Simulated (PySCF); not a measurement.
**[La(H2O)7]3+: forces at shaken geometries**

Aim: move all atoms of relaxed [La(H2O)7]3+ at random and read energies and forces. The structure is generated, not taken from experiment.

Computed with PySCF 2.14.0. Level: r2SCAN, La lcecp-1-SVP with ECP46, O def2-SVP, H def2-SVP; scalar-relativistic core potentials, no spin–orbit coupling.

4 further runs of the same task are left out: 2 for a known fault of the program, 1 that didn't finish, 1 set aside as unsound or not needed.

### 1 Where the work starts

22 atoms, charge 3, spin multiplicity 1.

Bond lengths: La1–O2 2.548 Å, La1–O5 2.548 Å, La1–O8 2.592 Å, La1–O11 2.577 Å, La1–O14 2.588 Å, La1–O17 2.588 Å, La1–O20 2.577 Å, O2–H3 0.978 Å, O2–H4 0.978 Å, O5–H6 0.978 Å, O5–H7 0.978 Å, O8–H9 0.975 Å, O8–H10 0.975 Å, O11–H12 0.975 Å, O11–H13 0.975 Å, O14–H15 0.975 Å, O14–H16 0.975 Å, O17–H18 0.975 Å and more. Angles: O2–La1–O5 180.0°, O2–La1–O8 90.0°, O2–La1–O11 90.0°, O2–La1–O14 90.0°, O2–La1–O17 90.0°, O2–La1–O20 90.0°, O5–La1–O8 90.0°, O5–La1–O11 90.0°, O5–La1–O14 90.0°, O5–La1–O17 90.0°, O5–La1–O20 90.0°, O8–La1–O11 72.0°, O8–La1–O14 143.8°, O8–La1–O17 143.8°, O8–La1–O20 72.0°, O11–La1–O14 71.8°, O11–La1–O17 144.3°, O11–La1–O20 143.9° and more.

Coordinates:

```csv
atom,x (Å),y (Å),z (Å)
La1,-0.0016,0.0000,0.0000
O2,-0.0021,0.0000,2.5480
H3,0.7618,0.0000,3.1585
H4,-0.7663,0.0000,3.1581
O5,-0.0021,0.0000,-2.5480
H6,0.7618,0.0000,-3.1585
H7,-0.7663,0.0000,-3.1581
O8,2.5901,0.0000,0.0000
H9,3.1987,0.0000,0.7622
H10,3.1987,0.0000,-0.7622
O11,0.7959,2.4509,0.0000
H12,0.9662,3.0304,0.7658
H13,0.9662,3.0304,-0.7658
O14,-2.0889,1.5293,0.0000
H15,-2.5629,1.9082,0.7637
H16,-2.5629,1.9082,-0.7637
O17,-2.0889,-1.5293,0.0000
H18,-2.5629,-1.9082,0.7637
H19,-2.5629,-1.9082,-0.7637
O20,0.7959,-2.4509,0.0000
H21,0.9662,-3.0304,0.7658
H22,0.9662,-3.0304,-0.7658
```

Formal oxidation states: La +3. The 4f shell is empty and lies in the core potential. An earlier session relaxed this geometry at r2SCAN, La lcecp-1-SVP with ECP46, O def2-SVP, H def2-SVP (singlet, point group C2v).

Its energy there is -565.166272 Eh.

### 2 Atoms moved at random, σ = 0.15 Å

File run.py (the lines that set the calculation):

```python
mol = gto.M(atom='''
La    -0.14240     0.04885     0.14481
O      0.05727    -0.08464     2.67449
H      0.75566    -0.09112     3.07220
H     -0.90530    -0.09982     3.27267
O      0.07920    -0.01267    -2.58788
H      0.87326    -0.09732    -3.38922
H     -0.61983    -0.08061    -3.08837
O      2.23645    -0.06441    -0.06902
H      3.18830    -0.03708     0.67361
H      3.00509     0.10611    -0.76199
O      0.60116     2.46571    -0.43853
H      1.19522     3.06367     0.82277
H      0.83429     3.09997    -0.76926
O     -1.96738     1.48421     0.32449
H     -2.54073     1.99602     0.67717
H     -2.60916     2.09543    -0.51775
O     -1.99362    -1.43076    -0.09917
H     -2.72526    -2.01333     0.79493
H     -2.52591    -2.00148    -0.70835
O      0.83185    -2.39812    -0.17108
H      1.26993    -2.93860     0.56892
H      1.10193    -3.01001    -0.42542''',
    basis={'La': 'lcecp-1-SVP', 'O': 'def2-SVP', 'H': 'def2-SVP'},
    ecp={'La': 'lcecp-1-SVP'},
    charge=3, spin=0)
mf = dft.RKS(mol, xc='R2SCAN')
mf.grids.atom_grid = (50, 194)  # f atoms: unpruned, at least (60, 302)
mf = mf.density_fit()  # fitting sets: La AutoAux, O def2-universal-JKFIT, H def2-universal-JKFIT
mf.conv_tol = 1e-08; mf.max_cycle = 55
mf.kernel(dm0)  # dm0: the density of the relaxed state
```

The run is started by

```console
> OMP_NUM_THREADS=4 python run.py
```

The log of the run:

```text
init E= -563.440000636531
  HOMO = -0.887685471255626  LUMO = -0.789305271054303  gap/eV = 2.67706
cycle= 1 E= -564.393827802247  delta_E= -0.954  |g|= 0.807  |ddm|= 1.53
  HOMO = -0.534421803976311  LUMO = -0.455914483792708  gap/eV = 2.13629
cycle= 2 E= -563.959347616238  delta_E= 0.434  |g|= 1.62  |ddm|= 1.59
  HOMO = -0.691464776491257  LUMO = -0.513859677357903  gap/eV = 4.83288
cycle= 3 E= -564.512237479599  delta_E= -0.553  |g|= 0.256  |ddm|= 1.18
  HOMO = -0.688095416170911  LUMO = -0.520685043267157  gap/eV = 4.55547
cycle= 4 E= -564.526184062117  delta_E= -0.0139  |g|= 0.116  |ddm|= 0.244
  HOMO = -0.695097604718357  LUMO = -0.529763615681251  gap/eV = 4.49897
cycle= 5 E= -564.52870958437  delta_E= -0.00253  |g|= 0.025  |ddm|= 0.0833
  HOMO = -0.695033099590962  LUMO = -0.530525602681873  gap/eV = 4.47648
cycle= 6 E= -564.528804080168  delta_E= -9.45e-05  |g|= 0.0128  |ddm|= 0.0226
  HOMO = -0.695643073307551  LUMO = -0.530744691211027  gap/eV = 4.48711
cycle= 7 E= -564.528835779334  delta_E= -3.17e-05  |g|= 0.00311  |ddm|= 0.00847
  HOMO = -0.695782726923293  LUMO = -0.530871668367578  gap/eV = 4.48746
cycle= 8 E= -564.528837564459  delta_E= -1.79e-06  |g|= 0.0013  |ddm|= 0.00247
  HOMO = -0.695826734472902  LUMO = -0.530947452426581  gap/eV = 4.48659
cycle= 9 E= -564.528837877812  delta_E= -3.13e-07  |g|= 0.000405  |ddm|= 0.00101
  HOMO = -0.695847803646185  LUMO = -0.530966964868657  gap/eV = 4.48664
cycle= 10 E= -564.528837912231  delta_E= -3.44e-08  |g|= 7.8e-05  |ddm|= 0.000373
  HOMO = -0.695849289223374  LUMO = -0.530969113133729  gap/eV = 4.48662
cycle= 11 E= -564.528837913173  delta_E= -9.42e-10  |g|= 4.42e-05  |ddm|= 7.4e-05
  HOMO = -0.695845123736069  LUMO = -0.530968892055636  gap/eV = 4.48651
Extra cycle  E= -564.528837912074  delta_E= 1.1e-09  |g|= 8.68e-05  |ddm|= 8.45e-05
converged SCF energy = -564.528837912074
```

It took 21 s on 4 threads of Arm Neoverse V2, shared host.

Result: E = -564.528838 Eh (+17.345 eV from the relaxed state), HOMO -18.93 eV, LUMO -14.45 eV, Mulliken charge on La1 +1.34 e, largest force component 28.685 eV/Å. The large-core potential holds the 4f shell empty.

```
atom       Fx       Fy  Fz (eV/Å)
 La1    1.331   -0.382     -1.379
  O2  -17.825    0.188     -7.251
  H3   13.083   -0.202      8.974
  H4    4.696    0.046     -1.659
  O5    9.592    0.191      1.822
  H6   -2.970    0.385      3.490
  H7   -6.878   -0.611     -4.707
  O8    8.327    1.038      1.720
  H9   -4.450   -0.352     -2.030
 H10   -2.707   -0.368      0.434
 O11   -5.334  -19.224     16.640
 H12   -2.130   -2.145     -4.144
 H13    7.533   21.198    -12.271
 O14    1.835   -1.689     -8.440
 H15   -6.404    5.602      7.707
 H16    3.269   -2.966      0.973
 O17   -4.897   -4.017      3.705
 H18    3.321    2.805     -2.978
 H19    0.862    0.604     -0.836
 O20  -10.781   26.016     15.435
 H21   -0.819    2.568      2.719
 H22   11.345  -28.685    -17.923
```

### 3 Atoms moved at random, σ = 0.1 Å

File run.py (the lines that set the calculation):

```python
mol = gto.M(atom='''
La     0.07712    -0.09378    -0.03314
O     -0.30900    -0.00677     2.60534
H      0.68540    -0.03061     3.26288
H     -0.71028     0.19720     3.17785
O      0.17824    -0.13915    -2.43087
H      0.86966    -0.08886    -2.98819
H     -0.72791     0.02475    -3.23548
O      2.61498     0.10274    -0.05643
H      3.01564     0.08943     0.65876
H      3.28909     0.01000    -0.75142
O      0.85579     2.52511     0.06665
H      0.80338     2.97816     0.87573
H      1.08716     3.04989    -0.96197
O     -2.03648     1.45575     0.01036
H     -2.53625     1.82923     0.66336
H     -2.63967     1.86693    -0.68550
O     -2.01151    -1.44659    -0.16094
H     -2.55684    -1.98180     0.86389
H     -2.73063    -1.86702    -0.74377
O      0.81766    -2.44039    -0.09143
H      0.94861    -2.93554     0.75577
H      1.01584    -3.09869    -0.80148''',
    basis={'La': 'lcecp-1-SVP', 'O': 'def2-SVP', 'H': 'def2-SVP'},
    ecp={'La': 'lcecp-1-SVP'},
    charge=3, spin=0)
mf = dft.RKS(mol, xc='R2SCAN')
mf.grids.atom_grid = (50, 194)  # f atoms: unpruned, at least (60, 302)
mf = mf.density_fit()  # fitting sets: La AutoAux, O def2-universal-JKFIT, H def2-universal-JKFIT
mf.conv_tol = 1e-08; mf.max_cycle = 55
mf.kernel(dm0)  # dm0: the density of the relaxed state
```

The run is started by

```console
> OMP_NUM_THREADS=4 python run.py
```

The log of the run:

```text
init E= -564.309856792717
  HOMO = -0.791568660552575  LUMO = -0.606877048851134  gap/eV = 5.02571
cycle= 1 E= -564.791009115827  delta_E= -0.481  |g|= 0.54  |ddm|= 1.08
  HOMO = -0.601996807726667  LUMO = -0.480189181688779  gap/eV = 3.31455
cycle= 2 E= -564.654505831828  delta_E= 0.137  |g|= 0.996  |ddm|= 1.03
  HOMO = -0.681236544999258  LUMO = -0.491828777406766  gap/eV = 5.15405
cycle= 3 E= -564.849108643264  delta_E= -0.195  |g|= 0.0951  |ddm|= 0.683
  HOMO = -0.684153667328323  LUMO = -0.495075294555215  gap/eV = 5.14508
cycle= 4 E= -564.850573920866  delta_E= -0.00147  |g|= 0.0466  |ddm|= 0.0879
  HOMO = -0.681699125365235  LUMO = -0.49581737072514  gap/eV = 5.05810
cycle= 5 E= -564.850986672481  delta_E= -0.000413  |g|= 0.0071  |ddm|= 0.033
  HOMO = -0.682592775169091  LUMO = -0.495955659410473  gap/eV = 5.07865
cycle= 6 E= -564.850995989363  delta_E= -9.32e-06  |g|= 0.00221  |ddm|= 0.00572
  HOMO = -0.682457715507798  LUMO = -0.495981541917827  gap/eV = 5.07428
cycle= 7 E= -564.85099679695  delta_E= -8.08e-07  |g|= 0.000807  |ddm|= 0.00184
  HOMO = -0.682549851170528  LUMO = -0.495989139177237  gap/eV = 5.07658
cycle= 8 E= -564.850996915594  delta_E= -1.19e-07  |g|= 0.000176  |ddm|= 0.000629
  HOMO = -0.682535729331143  LUMO = -0.495995520927173  gap/eV = 5.07602
cycle= 9 E= -564.850996920753  delta_E= -5.16e-09  |g|= 8.76e-05  |ddm|= 0.000184
  HOMO = -0.682553643172366  LUMO = -0.495995456287536  gap/eV = 5.07651
Extra cycle  E= -564.850996918044  delta_E= 2.71e-09  |g|= 0.000149  |ddm|= 0.000155
converged SCF energy = -564.850996918044
```

Run time: 19 s. Hardware: 4 threads of Arm Neoverse V2, shared host.

Read off: E = -564.850997 Eh (+8.579 eV from the relaxed state), HOMO -18.57 eV, LUMO -13.50 eV, Mulliken charge on La1 +1.31 e, largest force component 23.865 eV/Å. The large-core potential holds the 4f shell empty.

| atom | Fx | Fy | Fz (eV/Å) |
| --- | --- | --- | --- |
| La1 | -0.757 | 1.276 | 0.918 |
| O2 | 22.575 | -8.614 | -21.252 |
| H3 | -3.907 | -0.118 | -3.016 |
| H4 | -18.345 | 8.712 | 23.865 |
| O5 | -8.489 | 0.688 | -0.562 |
| H6 | 4.677 | 0.212 | -3.700 |
| H7 | 3.850 | -0.806 | 3.485 |
| O8 | -6.510 | -0.145 | -11.519 |
| H9 | 6.796 | -0.036 | 11.594 |
| H10 | 0.079 | 0.035 | -0.029 |
| O11 | 0.590 | -1.584 | -6.884 |
| H12 | 0.163 | 2.512 | 1.412 |
| H13 | -0.940 | -1.380 | 5.479 |
| O14 | 0.601 | -0.479 | -4.361 |
| H15 | -1.845 | 1.472 | 4.490 |
| H16 | 1.341 | -0.936 | -0.128 |
| O17 | -4.190 | -3.646 | 3.834 |
| H18 | 2.630 | 2.466 | -4.092 |
| H19 | 1.421 | 0.937 | 0.301 |
| O20 | 0.414 | -0.956 | 0.449 |
| H21 | -0.019 | 0.055 | -0.694 |
| H22 | -0.134 | 0.337 | 0.409 |

### 4 Atoms moved at random, σ = 0.1 Å

File run.py (the lines that set the calculation):

```python
mol = gto.M(atom='''
La    -0.01925     0.00816     0.18021
O     -0.00934    -0.11214     2.52619
H      0.57389     0.00686     3.06018
H     -0.75343     0.03509     3.18814
O      0.07274     0.11773    -2.59818
H      0.72269    -0.07913    -3.04929
H     -0.82490    -0.05517    -3.16798
O      2.77502     0.12906    -0.13064
H      3.02073    -0.15303     0.79406
H      3.38413     0.08650    -0.76858
O      0.80079     2.45715     0.07663
H      0.79711     2.98309     0.71786
H      1.00074     3.09409    -0.50382
O     -2.09477     1.50323    -0.04027
H     -2.50728     1.96426     0.80130
H     -2.33102     1.85972    -0.84390
O     -2.06558    -1.51531     0.01357
H     -2.69587    -1.86467     0.69593
H     -2.56140    -2.00641    -0.88670
O      0.67785    -2.42196    -0.04550
H      1.08366    -2.91279     0.71851
H      0.95349    -3.12432    -0.73771''',
    basis={'La': 'lcecp-1-SVP', 'O': 'def2-SVP', 'H': 'def2-SVP'},
    ecp={'La': 'lcecp-1-SVP'},
    charge=3, spin=0)
mf = dft.RKS(mol, xc='R2SCAN')
mf.grids.atom_grid = (50, 194)  # f atoms: unpruned, at least (60, 302)
mf = mf.density_fit()  # fitting sets: La AutoAux, O def2-universal-JKFIT, H def2-universal-JKFIT
mf.conv_tol = 1e-08; mf.max_cycle = 55
mf.kernel(dm0)  # dm0: the density of the relaxed state
```

The run is started by

```console
> OMP_NUM_THREADS=4 python run.py
```

The log of the run:

```text
init E= -564.866350027853
  HOMO = -0.72595763719103  LUMO = -0.547969486297006  gap/eV = 4.84330
cycle= 1 E= -564.935600179377  delta_E= -0.0693  |g|= 0.329  |ddm|= 1.09
  HOMO = -0.655854274247078  LUMO = -0.501224550772919  gap/eV = 4.20769
cycle= 2 E= -564.911896926036  delta_E= 0.0237  |g|= 0.496  |ddm|= 0.593
  HOMO = -0.704198135930962  LUMO = -0.505849139889824  gap/eV = 5.39735
cycle= 3 E= -564.957819997191  delta_E= -0.0459  |g|= 0.0615  |ddm|= 0.348
  HOMO = -0.703841622288868  LUMO = -0.508201399274315  gap/eV = 5.32364
cycle= 4 E= -564.958491745768  delta_E= -0.000672  |g|= 0.0187  |ddm|= 0.0527
  HOMO = -0.703211079775736  LUMO = -0.508156049887782  gap/eV = 5.30772
cycle= 5 E= -564.958552441613  delta_E= -6.07e-05  |g|= 0.00479  |ddm|= 0.0142
  HOMO = -0.703657649731143  LUMO = -0.507996601626297  gap/eV = 5.32421
cycle= 6 E= -564.958556664573  delta_E= -4.22e-06  |g|= 0.00106  |ddm|= 0.00382
  HOMO = -0.70363509602519  LUMO = -0.508054036500108  gap/eV = 5.32203
cycle= 7 E= -564.95855686861  delta_E= -2.04e-07  |g|= 0.000313  |ddm|= 0.000943
  HOMO = -0.703645719113281  LUMO = -0.508071903716038  gap/eV = 5.32183
cycle= 8 E= -564.958556885691  delta_E= -1.71e-08  |g|= 5.51e-05  |ddm|= 0.00024
  HOMO = -0.703646738913245  LUMO = -0.508066225845526  gap/eV = 5.32202
cycle= 9 E= -564.958556886264  delta_E= -5.73e-10  |g|= 2.57e-05  |ddm|= 7.14e-05
  HOMO = -0.703643095331897  LUMO = -0.50806734375244  gap/eV = 5.32189
Extra cycle  E= -564.958556886047  delta_E= 2.16e-10  |g|= 4.27e-05  |ddm|= 4.67e-05
converged SCF energy = -564.958556886047
```

It took 19 s on 4 threads of Arm Neoverse V2, shared host.

Read off: E = -564.958557 Eh (+5.652 eV from the relaxed state), HOMO -19.15 eV, LUMO -13.83 eV, Mulliken charge on La1 +1.32 e, largest force component 14.534 eV/Å. The large-core potential holds the 4f shell empty.

```
atom       Fx       Fy  Fz (eV/Å)
 La1    0.294    0.033     -3.026
  O2  -13.078   -1.601     -7.929
  H3   13.150    2.151     10.638
  H4   -0.048   -0.471     -1.065
  O5  -14.534    2.537      7.312
  H6   10.956   -3.312     -8.202
  H7    3.467    0.652      1.537
  O8   -6.351   -0.102      5.952
  H9    1.084    0.386     -1.892
 H10    4.803   -0.512     -3.756
 O11   -1.316  -10.363     -4.862
 H12   -0.306    6.853     10.613
 H13    1.585    3.548     -5.578
 O14    1.104   -1.211      5.954
 H15    0.562   -0.769     -2.937
 H16   -1.650    2.125     -2.975
 O17   -2.770   -2.327     -3.154
 H18    0.553    0.379     -0.243
 H19    2.192    2.040      3.469
 O20    1.674   -2.273     -0.352
 H21   -0.533    0.603     -0.117
 H22   -0.838    1.634      0.613
```

### 5 The displacements side by side

| σ (Å) | energy rise (eV) | harmonic estimate −½ F·u (eV) | largest force component (eV/Å) |
| --- | --- | --- | --- |
| 0.15 | 17.345 | 13.929 | 28.68 |
| 0.1 | 8.579 | 7.804 | 23.86 |
| 0.1 | 5.652 | 5.843 | 14.53 |

Every displacement raises the energy. For a harmonic well the rise equals −½ F·u; the two differ by at most 20 % here (a move with σ = 0.15 Å), from anharmonicity, the grid and the small forces left at the relaxed point. These are double-zeta-type bases without diffuse functions. Spin–orbit coupling is left out.
